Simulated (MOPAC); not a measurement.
# A MOPAC job on C6H9FOS (SMILES C[C@@H]1CC(=O)[C@@H](F)CS1)

Wanted: a geometry optimisation of C6H9FOS.

The results are computed with MOPAC 23.2.5.

4 further runs of the same task are left out: 1 that didn't finish, 3 set aside as unsound or not needed.

## 1. The structure to begin with

C6H9FOS: 18 atoms, total charge 0, spin state singlet. SMILES: `C[C@@H]1CC(=O)[C@@H](F)CS1`. All atoms were displaced at random from a relaxed shape. The run starts from this shape.

Some bond lengths: C1–C2 1.697 Å, C2–C3 1.488 Å, C3–C4 1.357 Å, C4–O5 1.166 Å, C4–C6 1.510 Å, C6–F7 1.562 Å, C6–C8 1.546 Å, C2–S9 1.765 Å, C8–S9 1.932 Å, C1–H10 0.657 Å, C1–H11 1.187 Å, C1–H12 1.123 Å, C2–H13 1.109 Å, C3–H14 1.134 Å, C3–H15 1.115 Å, C6–H16 1.110 Å. Some angles: C1–C2–C3 120.5°, C1–C2–S9 108.5°, C3–C2–S9 104.6°, C2–C3–C4 120.9°, C3–C4–O5 136.6°, C3–C4–C6 109.4°, O5–C4–C6 111.7°, C4–C6–F7 116.7°, C4–C6–C8 113.0°, F7–C6–C8 99.0°.

## 2. The run

File calc.mop:

```
MNDO CYCLES=4 ITRY=73 DISP CHARGE=0 EPS=78.4 LOCALIZE THREADS=1 AUX(PRECISION=6)


C      2.494115 1    -0.698515 1     0.898106 1
C      0.983255 1    -0.535764 1     0.143379 1
C      0.521278 1     0.792054 1    -0.343307 1
C     -0.566975 1     0.899110 1    -1.146535 1
O     -0.821849 1     1.410176 1    -2.162961 1
C     -1.811260 1     0.588420 1    -0.348772 1
F     -3.164785 1     0.595915 1    -1.127969 1
C     -1.844661 1    -0.864854 1     0.178034 1
S     -0.266395 1    -1.054547 1     1.276539 1
H      2.501299 1    -1.312260 1     1.131860 1
H      2.256450 1     0.013329 1     1.818370 1
H      3.060895 1    -0.110288 1     0.127789 1
H      1.113427 1    -1.181495 1    -0.749289 1
H      1.305646 1     1.450943 1    -0.828546 1
H      0.536782 1     1.551640 1     0.472189 1
H     -2.152566 1     1.070540 1     0.591486 1
H     -1.619298 1    -1.488772 1    -0.715175 1
H     -2.768205 1    -1.302093 1     0.642765 1
```

Started as:

```console
$ mopac calc.mop
```

calc.out:

```text
MOPAC v23.2.5
MNDO CALCULATION RESULTS

 *  MNDO       - The MNDO Hamiltonian to be used
 *
 *
 *
 *                 CHARGE ON SYSTEM = 0
 *
 *
 *
 *  EPS=78.4   - USE COSMO IMPLICIT SOLVATION MODEL
 *  THREADS=1  - MULTI-THREADING NOT USED
 *  CYCLES=    - DO A MAXIMUM OF 4 STEPS
 *  ITRY=      - DO A MAXIMUM OF    73 ITERATIONS FOR SCF
 *  AUX        - OUTPUT AUXILIARY INFORMATION
 *  DISP       - PRINT DISPERSION AND HYDROGEN BOND ENERGIES
 *  LOCALIZE   - LOCALIZED ORBITALS TO BE PRINTED
MNDO CYCLES=4 ITRY=73 DISP CHARGE=0 EPS=78.4 LOCALIZE THREADS=1 AUX(PRECISION=6)

   ATOM   CHEMICAL          X               Y               Z
  NUMBER   SYMBOL      (ANGSTROMS)     (ANGSTROMS)     (ANGSTROMS)

     1       C          2.49411500  *  -0.69851500  *   0.89810600  *
     2       C          0.98325500  *  -0.53576400  *   0.14337900  *
     3       C          0.52127800  *   0.79205400  *  -0.34330700  *
     4       C         -0.56697500  *   0.89911000  *  -1.14653500  *
     5       O         -0.82184900  *   1.41017600  *  -2.16296100  *
     6       C         -1.81126000  *   0.58842000  *  -0.34877200  *
     7       F         -3.16478500  *   0.59591500  *  -1.12796900  *
     8       C         -1.84466100  *  -0.86485400  *   0.17803400  *
     9       S         -0.26639500  *  -1.05454700  *   1.27653900  *
    10       H          2.50129900  *  -1.31226000  *   1.13186000  *
    11       H          2.25645000  *   0.01332900  *   1.81837000  *
    12       H          3.06089500  *  -0.11028800  *   0.12778900  *
    13       H          1.11342700  *  -1.18149500  *  -0.74928900  *
    14       H          1.30564600  *   1.45094300  *  -0.82854600  *
    15       H          0.53678200  *   1.55164000  *   0.47218900  *
    16       H         -2.15256600  *   1.07054000  *   0.59148600  *
    17       H         -1.61929800  *  -1.48877200  *  -0.71517500  *
    18       H         -2.76820500  *  -1.30209300  *   0.64276500  *

          CARTESIAN COORDINATES

    NO.       ATOM           X           Y           Z

     1         C          2.4941     -0.6985      0.8981
     2         C          0.9833     -0.5358      0.1434
     3         C          0.5213      0.7921     -0.3433
     4         C         -0.5670      0.8991     -1.1465
     5         O         -0.8218      1.4102     -2.1630
     6         C         -1.8113      0.5884     -0.3488
     7         F         -3.1648      0.5959     -1.1280
     8         C         -1.8447     -0.8649      0.1780
     9         S         -0.2664     -1.0545      1.2765
    10         H          2.5013     -1.3123      1.1319
    11         H          2.2565      0.0133      1.8184
    12         H          3.0609     -0.1103      0.1278
    13         H          1.1134     -1.1815     -0.7493
    14         H          1.3056      1.4509     -0.8285
    15         H          0.5368      1.5516      0.4722
    16         H         -2.1526      1.0705      0.5915
    17         H         -1.6193     -1.4888     -0.7152
    18         H         -2.7682     -1.3021      0.6428

           Empirical Formula: C6 H9 O F S  =    18 atoms

      MOLECULAR POINT GROUP   :   C1

      RHF CALCULATION, NO. OF DOUBLY OCCUPIED LEVELS = 26

          Geometry optimization using EF

          DIAGONAL MATRIX USED AS START HESSIAN

 CYCLE:     1 TIME:   0.020 TIME LEFT:  2.00D  GRAD.:  1430.618 HEAT:  168.8934
 CYCLE:     2 TIME:   0.008 TIME LEFT:  2.00D  GRAD.:   520.451 HEAT: -1.125316
 CYCLE:     3 TIME:   0.012 TIME LEFT:  2.00D  GRAD.:   249.028 HEAT: -68.78975
 CYCLE:     4 TIME:   0.023 TIME LEFT:  2.00D  GRAD.:   186.249 HEAT: -84.27200

          EXCESS NUMBER OF OPTIMIZATION CYCLES

          CURRENT VALUE OF GRADIENT NORM =  345.476509

          CURRENT VALUE OF GEOMETRY

 MNDO CYCLES=4 ITRY=73 DISP CHARGE=0 EPS=78.4 LOCALIZE THREADS=1 AUX(PRECISION=6)

  C     2.33726558 +1  -0.54183419 +1   0.85223346 +1
  C     0.99026341 +1  -0.55096791 +1   0.13702952 +1
  C     0.62255046 +1   0.86360841 +1  -0.33919922 +1
  C    -0.68775368 +1   0.95714514 +1  -1.13760511 +1
  O    -0.74902525 +1   1.36651832 +1  -2.20939584 +1
  C    -1.95070409 +1   0.51334134 +1  -0.30785998 +1
  F    -3.06082568 +1   0.64611113 +1  -1.09060299 +1
  C    -1.74190930 +1  -0.94261663 +1   0.22718074 +1
  S    -0.33476040 +1  -1.08129919 +1   1.21552115 +1
  H     2.59731839 +1  -1.59280250 +1   1.17572739 +1
  H     2.30461948 +1   0.04511901 +1   1.81082278 +1
  H     3.10145577 +1  -0.14739599 +1   0.17588604 +1
  H     1.10031229 +1  -1.22952794 +1  -0.71932124 +1
  H     1.40743301 +1   1.41065639 +1  -0.93048217 +1
  H     0.51955440 +1   1.54478218 +1   0.55366522 +1
  H    -2.10854952 +1   1.16887351 +1   0.61383493 +1
  H    -1.62393995 +1  -1.54518219 +1  -0.68975993 +1
  H    -2.70842866 +1  -1.26421076 +1   0.69236759 +1

 *                                                                            *
 *     Error and normal termination messages reported in this calculation     *
 *                                                                            *
 * EXCESS NUMBER OF OPTIMIZATION CYCLES                                       *
 * JOB ENDED NORMALLY                                                         *
 *                                                                            *

 TOTAL JOB TIME:             0.09 SECONDS

 == MOPAC DONE ==
```

Run time: 0.12 s. Hardware: 1 thread of Arm Neoverse N1, shared host.

## 3. Reading the log

The iterations ended before the threshold was met.

The cause is that the iteration cap is too low for convergence.
